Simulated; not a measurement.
# CrRhN3: a trial structure relaxed, part 2 of 2

Aim: relax a trial structure of CrRhN3 and see where it ends.

DFT PBE, scalar-relativistic, plane waves, PAW.

### 4 Full relaxation

The end of the coarse run is made exact in the group found at a tolerance of 0.06 Å and reduced to its primitive cell.

File input.yaml:

```yaml
crystal:
  lattice:
    - [3.8678099933, 0.0, 0.0]
    - [0.0, 3.8678099933, 0.0]
    - [0.0, 0.0, 3.8678099933]
  atoms:
    - { symbol: Cr, position: [0.0, 0.0, 0.0], spin: 3.92 }
    - { symbol: Rh, position: [0.5, 0.5, 0.5], spin: -0.5 }
    - { symbol: "N", position: [0.5, 0.5, 0.0], spin: -0.7 }
    - { symbol: "N", position: [0.0, 0.5, 0.5], spin: -0.7 }
    - { symbol: "N", position: [0.5, 0.0, 0.5], spin: -0.7 }
basis:
  ecutwfc: 420
kpoints:
  mp_grid: { grid: [10, 10, 10] }
hamiltonian:
  xc: pbe
scf:
  occupations: { method: gaussian, width: 0.1 }
output:
  forces: true
  stress: true
  eigenvalues: true
  populations: true
magnetization:
  spin_polarized: true
relax:
  adjacent_minimum: "off"
  f_tol: 0.01
  max_steps: 80
  cell: { stress_tol: 0.05 }
```

Launch:

```console
$ dft run input.yaml --threads 1 --pin off --max-ram 2048MiB --backend cpu --events-out ev --progress --plain --runs-dir out
```

Log, shortened:

```text
Warning: RAYON_NUM_THREADS=1 ignored (pool sized by the plan → 1); use --threads N
[...]
Pseudopotentials: kind: paw
Pseudopotential: Cr, paw, valence charge 14, recommended cutoff 420 eV (normal), Cr.paw
Pseudopotential: Rh, paw, valence charge 17, recommended cutoff 420 eV (normal), Rh.paw
Pseudopotential: N, paw, valence charge 5, recommended cutoff 420 eV (normal), N.paw
Functional definition: PBE
[...]
Crystal: 5 atoms, lattice volume = 57.862 Å³
Basis set: ecut = 420 eV, 1141 PW (Γ), exchange–correlation on 54×54×54 points (8 copies of the dense FFT grid, shifted against one another)
Bands: 32, of which v1, the nominal top of the filled ones, is band 23 counted from 1 (22 counted from 0)
Symmetry: 48 space group operations
Space group: Pm-3m (ITA 221), of the structure as read, at distance tolerance 3.9e-5 Å
[...]
  cell:  # Å, volume = 57.8379 Å³
    - [3.867266470943136, 0.0, 0.0]
    - [4.012354050806741e-36, 3.867266470943136, 4.012354050806741e-36]
    - [-8.024708101613482e-36, 4.012354050806741e-36, 3.867266470943136]
  atoms:
    - { symbol: Cr, position: [-7.780282752559836e-37, 3.890141376279918e-37, 4.927512409954563e-37] }
    - { symbol: Rh, position: [0.5000000000000001, 0.5000000000000001, 0.5000000000000001] }
    - { symbol: N, position: [0.5000000000000001, 0.5000000000000001, 3.6307986178612596e-37] }
    - { symbol: N, position: [2.20441344655862e-36, 0.5000000000000001, 0.5000000000000001] }
    - { symbol: N, position: [0.5000000000000001, 8.352389719038111e-53, 0.5000000000000001] }
--- Löwdin populations: 5 sites ---
  site symbol       q [e]    m [muB]
     0     Cr     13.0684     3.8865
     1     Rh     15.8207    -0.3633
     2      N      5.6423    -0.8357
     3      N      5.6423    -0.8357
     4      N      5.6423    -0.8357
  spilling = 0.003999 (of n_electrons = 46.000000)
```

Run time: 38 s. Hardware: 1 thread of AMD EPYC 7R43 (Zen 3), shared host; peak memory 0.53 GiB.

Step by step:

```csv
step,energy from step 1 (eV/cell),largest force component (eV/Å),pressure (GPa),volume (Å³)
1,0.0000,0.0000,-0.09,57.86
2,-0.0001,0.0000,-0.02,57.84
3,0.0000,0.0000,-0.02,57.84
```

Step 1 is the start. Step 3 repeats the geometry before it on a plane-wave basis chosen anew for that cell, so its energy need not be comparable with the rows above.

|  | before | after | change |
| --- | --- | --- | --- |
| a (Å) | 3.868 | 3.867 | 0.0 % |
| b (Å) | 3.868 | 3.867 | 0.0 % |
| c (Å) | 3.868 | 3.867 | 0.0 % |
| volume (Å³/atom) | 11.57 | 11.57 | 0.0 % |
| shortest distance (Å) | 1.934 | 1.934 | 0.0 % |
| space group (0.01 Å) | Pm-3m | Pm-3m | same |

The run keeps the 48 symmetry operations of the start, so it could not have lowered the symmetry.

By site:

| atom | moment in the atom's sphere (μB) | Löwdin electrons |
| --- | --- | --- |
| Cr1 | 3.55 | 13.07 |
| Rh2 | -0.41 | 15.82 |
| N3 | -0.62 | 5.64 |
| N4 | -0.62 | 5.64 |
| N5 | -0.62 | 5.64 |

The Löwdin counts miss 0.18 of the 46 electrons, which the atomic orbitals do not span, so they are no charges.

### 5 Summary of results

The summary covers parts 1 to 2. Changes of volume or cell count from the first structure of part 1.

| quantity | value |
| --- | --- |
| symmetry at the end (tolerance 0.05 Å) | space group Pm-3m (No. 221) |
| conventional cell | a = 3.867 Å, b = 3.867 Å, c = 3.867 Å, α = 90.00°, β = 90.00°, γ = 90.00° |
| volume | 11.57 Å³/atom |
| energy over the elements (uncorrected; H, N, O, F and Cl as molecules) | +1.52 eV/atom |
| gap on the mesh | none (metal) |
| total moment | 1.03 μB/cell |

**Reading.** The space group Pm-3m (No. 221) is kept, and the volume per atom grows by 21.7 % from the first guess. With a positive formation energy it can't be a ground state. No finished test with a distortion of lower symmetry is shown, so the end may be a saddle point. Other magnetic orders were not searched.
